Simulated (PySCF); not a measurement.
# cyclopropylboronic acid (C3H7BO2): electronic excitations at several levels of theory, part 2 of 2

PySCF 2.14.0. Atoms count from 0.

## 10. Excited states and response: wB97X-D/def2-SVPD

Job settings and geometry (Å):

```
{"job": {"kind": "uv", "xc": "wB97X-D", "basis": "def2-SVPD", "ip": true}, "charge": 0, "multiplicity": 1}
O      2.132183     1.112737    -0.548212
B      1.098203     0.218497    -0.483186
O      1.185748    -0.908529    -1.243516
C     -0.166707     0.428858     0.405717
C     -1.512617    -0.024050    -0.127580
C     -0.873530    -0.784277     0.976234
H      1.996029     1.877799     0.016601
H      2.001330    -0.923762    -1.755586
H     -0.199447     1.322977     1.039479
H     -1.529066    -0.477081    -1.122551
H     -2.381811     0.597658     0.104178
H     -1.296522    -0.695950     1.980613
H     -0.446374    -1.763695     0.745086
```

With the program's defaults for keys left out, this is: TDDFT wB97X-D/def2-SVPD, vertical, gas phase, core orbitals frozen in the response.

What it wrote:

```text
coarse grid: 10856 points
cycle   1  E = -293.4531642359  dE =  1.003e+00  |g| = 8.128e-01  |ddm| = 5.434e+00
cycle   2  E = -293.4458993345  dE =  7.265e-03  |g| = 8.900e-01  |ddm| = 1.670e+00
cycle   3  E = -293.5840699543  dE = -1.382e-01  |g| = 4.637e-02  |ddm| = 7.773e-01
cycle   4  E = -293.5845536011  dE = -4.836e-04  |g| = 2.186e-02  |ddm| = 1.117e-01
cycle   5  E = -293.5846725301  dE = -1.189e-04  |g| = 5.320e-03  |ddm| = 4.147e-02
cycle   6  E = -293.5846804684  dE = -7.938e-06  |g| = 6.514e-04  |ddm| = 1.192e-02
final grid: 104856 points
cycle   7  E = -293.6353161818  dE = -1.063e-04  |g| = 5.518e-03  |ddm| = 1.936e-01
cycle   8  E = -293.6353197116  dE = -3.530e-06  |g| = 4.814e-03  |ddm| = 2.538e-02
cycle   9  E = -293.6353242221  dE = -4.511e-06  |g| = 5.551e-04  |ddm| = 5.827e-03
cycle  10  E = -293.6353243008  dE = -7.870e-08  |g| = 3.515e-04  |ddm| = 2.222e-03
cycle  11  E = -293.6353243301  dE = -2.926e-08  |g| = 5.472e-05  |ddm| = 5.933e-04
cycle  12  E = -293.6353243313  dE = -1.180e-09  |g| = 1.812e-05  |ddm| = 1.952e-04
cycle  13  E = -293.6353243314  dE = -1.296e-10  |g| = 3.425e-06  |ddm| = 7.018e-05
converged SCF energy = -293.6353243314

Static polarisability (au): isotropic 55.348, principal 49.137 53.897 63.009

Singlet excitations
state   eV       nm        f      main configurations
  1   8.0203    154.6   0.00038   H-1->L 0.78
  2   8.0425    154.2   0.02128   H->L 0.80
  3   8.3452    148.6   0.00122   H->L+2 0.76, H->L+5 0.13
  4   8.3736    148.1   0.00003   H-2->L 0.80
  5   8.5991    144.2   0.17296   H-1->L+2 0.73, H->L+3 0.12, H-1->L+5 0.08
  6   8.7001    142.5   0.09320   H->L+3 0.64, H-1->L+2 0.13, H-3->L 0.09
  7   8.7565    141.6   0.00645   H-1->L+3 0.70, H-1->L+4 0.11
  8   8.8598    139.9   0.00424   H->L+1 0.68, H->L+4 0.21
  9   8.9300    138.8   0.02327   H-1->L+1 0.66, H-1->L+4 0.11, H-1->L+3 0.10
 10   9.2034    134.7   0.03958   H-3->L 0.67

Triplet excitations (Tamm-Dancoff, eV): 7.7046 7.7483 7.9353 7.9498
Vertical ionisation energy (delta-SCF) = 10.5529 eV
```

Run time: 2.3 min. Hardware: 1 thread of Arm Neoverse V2, shared host; peak memory 0.87 GiB.

Key values: HOMO -10.18 eV, LUMO 1.56 eV; lowest singlet 8.02 eV.

## 11. Ultraviolet spectrum: LC-wPBE/def2-SVPD

The job, as its differences from that of step 10:

```diff
@@ -1,2 +1,2 @@
-{"job": {"kind": "uv", "xc": "wB97X-D", "basis": "def2-SVPD", "ip": true}, "charge": 0, "multiplicity": 1}
+{"job": {"kind": "uv", "xc": "LC-wPBE", "basis": "def2-SVPD", "ip": true}, "charge": 0, "multiplicity": 1}
 O      2.132183     1.112737    -0.548212
```

Method: TDDFT LC-wPBE/def2-SVPD, vertical, gas phase, core orbitals frozen in the response.

What it wrote:

```text
coarse grid: 10856 points
cycle   1  E = -293.3659670108  dE =  1.113e+00  |g| = 7.916e-01  |ddm| = 5.381e+00
cycle   2  E = -293.3888980085  dE = -2.293e-02  |g| = 7.820e-01  |ddm| = 1.589e+00
cycle   3  E = -293.4936029377  dE = -1.047e-01  |g| = 4.937e-02  |ddm| = 6.860e-01
cycle   4  E = -293.4943048168  dE = -7.019e-04  |g| = 1.697e-02  |ddm| = 1.248e-01
cycle   5  E = -293.4943833554  dE = -7.854e-05  |g| = 5.845e-03  |ddm| = 4.482e-02
cycle   6  E = -293.4943929171  dE = -9.562e-06  |g| = 9.257e-04  |ddm| = 1.164e-02
final grid: 104856 points
cycle   7  E = -293.5553420257  dE = -3.638e-05  |g| = 3.634e-03  |ddm| = 9.662e-02
cycle   8  E = -293.5553441238  dE = -2.098e-06  |g| = 2.620e-03  |ddm| = 1.907e-02
cycle   9  E = -293.5553457619  dE = -1.638e-06  |g| = 2.586e-04  |ddm| = 3.571e-03
cycle  10  E = -293.5553455478  dE =  2.141e-07  |g| = 1.935e-04  |ddm| = 1.341e-03
cycle  11  E = -293.5553457891  dE = -2.413e-07  |g| = 3.325e-05  |ddm| = 2.940e-04
cycle  12  E = -293.5553457896  dE = -5.102e-10  |g| = 1.094e-05  |ddm| = 1.241e-04
converged SCF energy = -293.5553457896

Static polarisability (au): isotropic 54.063, principal 47.936 52.898 61.354

Singlet excitations
state   eV       nm        f      main configurations
  1   8.5531    145.0   0.00158   H-1->L 0.53, H-2->L 0.10
  2   8.5788    144.5   0.02874   H->L 0.68
  3   8.6685    143.0   0.00361   H->L+5 0.30, H->L+3 0.27, H->L+2 0.12
  4   8.6961    142.6   0.00014   H-2->L 0.55, H-1->L 0.11
  5   8.9850    138.0   0.23348   H-1->L+3 0.33, H-1->L+5 0.32, H-1->L+2 0.21
  6   9.1046    136.2   0.06786   H->L+2 0.44, H->L+3 0.16, H-3->L 0.09
  7   9.1726    135.2   0.00685   H-1->L+2 0.28, H-1->L+3 0.20, H-1->L+4 0.16
  8   9.3759    132.2   0.00114   H->L+1 0.54, H->L+4 0.27
  9   9.4825    130.8   0.01124   H-1->L+1 0.46, H-1->L+4 0.14, H-1->L+2 0.09
 10   9.5722    129.5   0.04860   H-2->L+1 0.51, H-7->L 0.10

Triplet excitations (Tamm-Dancoff, eV): 7.8392 7.9045 8.3297 8.4100
Vertical ionisation energy (delta-SCF) = 10.7186 eV
```

Run time: 2.8 min. Hardware: 1 thread of Arm Neoverse V2, shared host; peak memory 0.83 GiB.

This run: HOMO -11.10 eV, LUMO 1.56 eV; lowest singlet 8.55 eV.

## 12. Ultraviolet spectrum: PBE0/6-31G*

The job, as its differences from that of step 11:

```diff
@@ -1,2 +1,2 @@
-{"job": {"kind": "uv", "xc": "LC-wPBE", "basis": "def2-SVPD", "ip": true}, "charge": 0, "multiplicity": 1}
+{"job": {"kind": "uv", "xc": "PBE0", "basis": "6-31G*"}, "charge": 0, "multiplicity": 1}
 O      2.132183     1.112737    -0.548212
```

Level: TDDFT PBE0/6-31G*, vertical, gas phase, core orbitals frozen in the response.

What it wrote:

```text
coarse grid: 10856 points
cycle   1  E = -293.4741098468  dE =  8.769e-01  |g| = 8.533e-01  |ddm| = 3.257e+00
cycle   2  E = -293.3827126844  dE =  9.140e-02  |g| = 1.116e+00  |ddm| = 1.451e+00
cycle   3  E = -293.6175104696  dE = -2.348e-01  |g| = 7.477e-02  |ddm| = 8.404e-01
cycle   4  E = -293.6185935664  dE = -1.083e-03  |g| = 3.164e-02  |ddm| = 9.064e-02
cycle   5  E = -293.6188300343  dE = -2.365e-04  |g| = 5.560e-03  |ddm| = 3.116e-02
cycle   6  E = -293.6188364026  dE = -6.368e-06  |g| = 1.872e-03  |ddm| = 5.595e-03
final grid: 104856 points
cycle   7  E = -293.5662917658  dE = -2.802e-05  |g| = 7.998e-03  |ddm| = 2.216e-02
cycle   8  E = -293.5662823702  dE =  9.396e-06  |g| = 1.045e-02  |ddm| = 1.597e-02
cycle   9  E = -293.5663076048  dE = -2.523e-05  |g| = 7.001e-04  |ddm| = 8.689e-03
cycle  10  E = -293.5663076969  dE = -9.214e-08  |g| = 2.095e-04  |ddm| = 6.258e-04
cycle  11  E = -293.5663077055  dE = -8.636e-09  |g| = 4.368e-05  |ddm| = 1.925e-04
cycle  12  E = -293.5663077058  dE = -2.834e-10  |g| = 2.458e-05  |ddm| = 4.828e-05
converged SCF energy = -293.5663077058

Static polarisability (au): isotropic 45.575, principal 37.922 46.460 52.343

Singlet excitations
state   eV       nm        f      main configurations
  1   8.3422    148.6   0.01281   H->L 0.94
  2   8.7510    141.7   0.26930   H-1->L 0.94
  3   8.9277    138.9   0.00687   H->L+1 0.93
  4   9.0059    137.7   0.00378   H-1->L+1 0.92
  5   9.3202    133.0   0.00049   H-2->L+1 0.83
  6   9.4058    131.8   0.00050   H-3->L 0.93
  7   9.5032    130.5   0.04005   H-2->L 0.51, H->L+3 0.23, H->L+2 0.19
  8   9.6343    128.7   0.04323   H->L+3 0.57, H-2->L 0.22
  9   9.6488    128.5   0.00816   H-1->L+3 0.70
 10   9.7481    127.2   0.01383   H->L+2 0.64, H-2->L 0.15

Triplet excitations (Tamm-Dancoff, eV): 7.5649 7.6573 8.1250 8.6760
```

Run time: 9.3 s. Hardware: 1 thread of Arm Neoverse V2, shared host; peak memory 0.57 GiB.

Key values: HOMO -7.90 eV, LUMO 1.89 eV; lowest singlet 8.34 eV.

## 13. Side by side: electronic excitations

Excitations and ground-state properties, with basis size and wall time:

| run | lowest singlet (eV) | brightest (eV) | f | gap (eV) | α (Å³) | μ (D) | functions | time |
| --- | --- | --- | --- | --- | --- | --- | --- | --- |
| HF/def2-SVPD | 8.91 | 9.56 | 0.224 | 13.09 | 7.58 | 1.44 | 182 | 15 s |
| LDA/def2-SVPD | 6.55 | 7.74 | 0.108 | 6.52 | 8.74 | 1.33 | 182 | 61 s |
| PBE/def2-SVPD | 6.42 | 7.72 | 0.180 | 6.39 | 8.66 | 1.29 | 182 | 89 s |
| B3LYP/def2-SVPD | 7.08 | 8.13 | 0.193 | 7.88 | 8.35 | 1.34 | 182 | 1.7 min |
| PBE0/def2-SVPD | 7.40 | 8.37 | 0.146 | 8.41 | 8.25 | 1.34 | 182 | 87 s |
| BHandHLYP/def2-SVPD | 7.95 | 8.76 | 0.206 | 10.06 | 7.97 | 1.39 | 182 | 43 s |
| CAM-B3LYP/def2-SVPD | 7.72 | 8.51 | 0.202 | 10.35 | 8.20 | 1.37 | 182 | 2.3 min |
| wB97X-D/def2-SVPD | 8.02 | 8.60 | 0.173 | 11.75 | 8.20 | 1.35 | 182 | 2.3 min |
| LC-wPBE/def2-SVPD | 8.55 | 8.98 | 0.233 | 12.66 | 8.01 | 1.37 | 182 | 2.8 min |
| PBE0/6-31G* | 8.34 | 8.75 | 0.269 | 9.79 | 6.75 | 1.38 | 98 | 9.3 s |

## 14. Results

What follows sums up all 2 parts.

| quantity | value |
| --- | --- |
| rotational constants (main isotopes) | 6.85, 2.50, 2.13 GHz |
| lowest singlet (HF/def2-SVPD) | 8.91 eV (139 nm), f = 0.000 |
| brightest single state of those computed | state 4, 9.56 eV, f = 0.224 |
| lowest triplet | 8.31 eV |
| vertical ionisation energy (ΔSCF) | 9.68 eV |
| range of the lowest singlet | 6.42 to 8.91 eV |

**Reading.** Single values in the summary come from the first run of each kind that ended normally (HF/def2-SVPD), which need not be the best level. The optimisation took 6 steps and gained 0.100 eV; among the close pairs (by a distance rule), C4–H9 changed most, from 1.058 to 1.093 Å. No frequency check was run at this level, so the end point may be a saddle. The first singlet state (HOMO→LUMO 0.56, HOMO→LUMO+3 0.14) lies at 8.91 eV and is dark; of the 10 states computed, the strongest absorption comes from states 4 to 6 together at 9.56 eV. The lowest triplet lies 0.60 eV below the lowest singlet (triplets in Tamm-Dancoff, singlets in full TDDFT). At HF/def2-SVPD, the highest states lie near or above the ionisation energy, where they hang on the basis. The orbital energy would give 11.37 eV for ionisation, ΔSCF gives 9.68 eV. The lowest singlet runs from 6.42 eV (PBE/def2-SVPD) to 8.91 eV (HF/def2-SVPD), while the orbital gap spans 6.39 to 13.09 eV. The lowest state need not be the same one in every run. The runs solved for a few states only, so the brightest column depends on that window.
